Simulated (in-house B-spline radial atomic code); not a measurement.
# Rg⁹⁸⁺: parity violation, electron EDM and field shifts

How strongly does Rg⁹⁸⁺ (core [Ne] 3s2) respond to a weak charge, an electron EDM and a larger nucleus? Each constant is a sum over states, at Dirac-Hartree-Fock, with RPA, and on Brueckner orbitals.

Program: an in-house B-spline radial atomic code, version 1. Level of theory: Dirac-Hartree-Fock, RPA and Brueckner orbitals, sums over states, B-spline basis. These are calculated values, not measurements, unless marked.

### 1 What is computed

| Item | Value |
| --- | --- |
| element | roentgenium (Z = 111) |
| charge | +98 |
| closed core | [Ne] 3s2 |
| nucleus | mass number 282, rms radius 6.052 fm |
| note | configuration taken from the isoelectronic series |

### 2 The run and its levels

The run's settings:

```ini
basis_form = 2
Z = 111
core_configuration = [Ne] 3s2
rms_radius = 6.0522139476378785
mass_number = 282
speed_of_light = 137.035999084
box_radius = 0.707
lmax = 6
intervals = 51
virtual_cutoff = 24642.0
```

On the command line:

```console
$ python run_mb.py task.json out
```

task.json holds these settings.

Main fields of the result record, rounded:

```text
status: converged
levels_used [hartree]:
  4s1/2: [-378.4186, -378.4611]
  5s1/2: [-232.7134, -232.7269]
  6s1/2: [-152.1642, -152.1721]
  3p1/2: [-704.4552, -704.4831]
  4p1/2: [-373.2141, -373.2521]
  5p1/2: [-230.2088, -230.2249]
  3p3/2: [-597.4657, -597.5112]
  4p3/2: [-330.2689, -330.2916]
  5p3/2: [-208.7514, -208.7621]
  3d3/2: [-583.3968, -583.7212]
  4d3/2: [-324.9879, -325.0186]
  5d3/2: [-206.2378, -206.2504]
  3d5/2: [-563.7202, -563.797]
  4d5/2: [-316.5868, -316.6089]
  5d5/2: [-201.8827, -201.8923]
lowest_core_excitation [hartree]: 10.6729
```

Wall time 12 s (1 thread of Arm Neoverse N1, shared host); peak memory 0.18 GiB.

Valence levels (eV):

```csv
state,DHF,Brueckner,shift
4s1/2,-10297.3,-10298.5,-1.16
5s1/2,-6332.45,-6332.82,-0.368
6s1/2,-4140.60,-4140.81,-0.216
3p1/2,-19169.2,-19170.0,-0.760
4p1/2,-10155.7,-10156.7,-1.03
5p1/2,-6264.30,-6264.74,-0.440
3p3/2,-16257.9,-16259.1,-1.24
4p3/2,-8987.08,-8987.69,-0.617
5p3/2,-5680.42,-5680.71,-0.291
```

### 3 Weak-charge mixing

From the result record:

```text
pnc:
  - ["5s1/2", "4s1/2", 0.21408, 0.21632, 0.21704]
  - ["3d3/2", "4s1/2", 0.31435, 0.32769, 0.32648]
  - ["4p1/2", "3p1/2", 0.074536, 0.16713, 0.16081]
  - ["3p3/2", "3p1/2", 0.60242, 0.90159, 0.87511]
  - ["6s1/2", "4s1/2", 0.22561, 0.22854, 0.22946]
```

Size of E1 per unit weak charge (10⁻¹¹ e bohr):

```csv
pair of states,DHF,RPA,Brueckner + RPA
5s1/2 – 4s1/2,0.2141,0.2163,0.2170
3d3/2 – 4s1/2,0.3144,0.3277,0.3265
4p1/2 – 3p1/2,0.07454,0.1671,0.1608
3p3/2 – 3p1/2,0.6024,0.9016,0.8751
6s1/2 – 4s1/2,0.2256,0.2285,0.2295
```

### 4 Electron EDM and scalar-pseudoscalar coupling

From the result record:

```text
edm:
  - ["4s1/2", 2188.3, 2662.9, 2660.4, -19.254, -23.403, -23.381]
  - ["5s1/2", 3711.2, 4367.4, 4371.9, -32.741, -38.481, -38.521]
  - ["3p1/2", -786.85, -2805.0, -2729.1, 6.8818, 24.529, 23.866]
  - ["4p1/2", -2221.5, -2705.9, -2703.4, 19.548, 23.782, 23.76]
```

Enhancement factor of the electron EDM:

```csv
state,DHF,RPA,Brueckner + RPA
4s1/2,2188,2663,2660
5s1/2,3711,4367,4372
3p1/2,-786.9,-2805,-2729
4p1/2,-2222,-2706,-2703
```

### 5 Field shifts

In the record:

```text
field_shift [state, GHz/fm^2 (three levels)]:
  - ["4s1/2", 130540.0, 128650.0, 128610.0]
  - ["5s1/2", 64077.0, 63052.0, 63043.0]
  - ["3p1/2", 78008.0, 64169.0, 64218.0]
  - ["4p1/2", 32115.0, 26851.0, 26865.0]
  - ["3p3/2", 0.759, -8261.0, -8262.8]
  - ["4p3/2", 0.34172, -2788.6, -2789.5]
  - ["3d3/2", 0.01303, -7272.8, -7273.3]
  - ["4d3/2", 0.0079428, -2550.7, -2550.6]
  - ["3d5/2", 8.1618e-07, -6045.7, -6046.2]
  - ["4d5/2", 5.3424e-07, -2108.2, -2108.5]
```

Field-shift constants (GHz/fm²):

```csv
state,DHF,RPA,Brueckner + RPA
4s1/2,130540,128650,128610
5s1/2,64077,63052,63043
3p1/2,78008,64169,64218
4p1/2,32115,26851,26865
3p3/2,0.7590,-8261,-8263
4p3/2,0.3417,-2789,-2790
3d3/2,0.01303,-7273,-7273
4d3/2,0.007943,-2551,-2551
```

### 6 Results

| quantity | value |
| --- | --- |
| E1 (5s1/2 – 4s1/2) per unit weak charge | 0.2170 × 10⁻¹¹ e bohr |
| EDM enhancement, 4s1/2 | 2660 |
| atomic EDM per C_SP and nucleon, 4s1/2 | -23.38 × 10⁻²⁰ e cm |
| field shift, 4s1/2 | 128610 GHz/fm² |

**Reading.** The 5s1/2 – 4s1/2 amplitude changes by +1.0 % from DHF to RPA and by +0.33 % more on Brueckner orbitals. The EDM enhancement of 4s1/2 is 2660, so in that state the EDM exceeds the electron's own. It is not the lowest valence state computed (3p1/2). These effects come from s and p1/2 electrons at the nucleus and grow steeply with Z. 3p3/2 has no density at the nucleus, so its DHF field shift is near zero; the RPA value, -8261 GHz/fm², comes from the core's response and has the opposite sign to that of the s states. Breit, QED, the neutron skin and higher orders are left out.
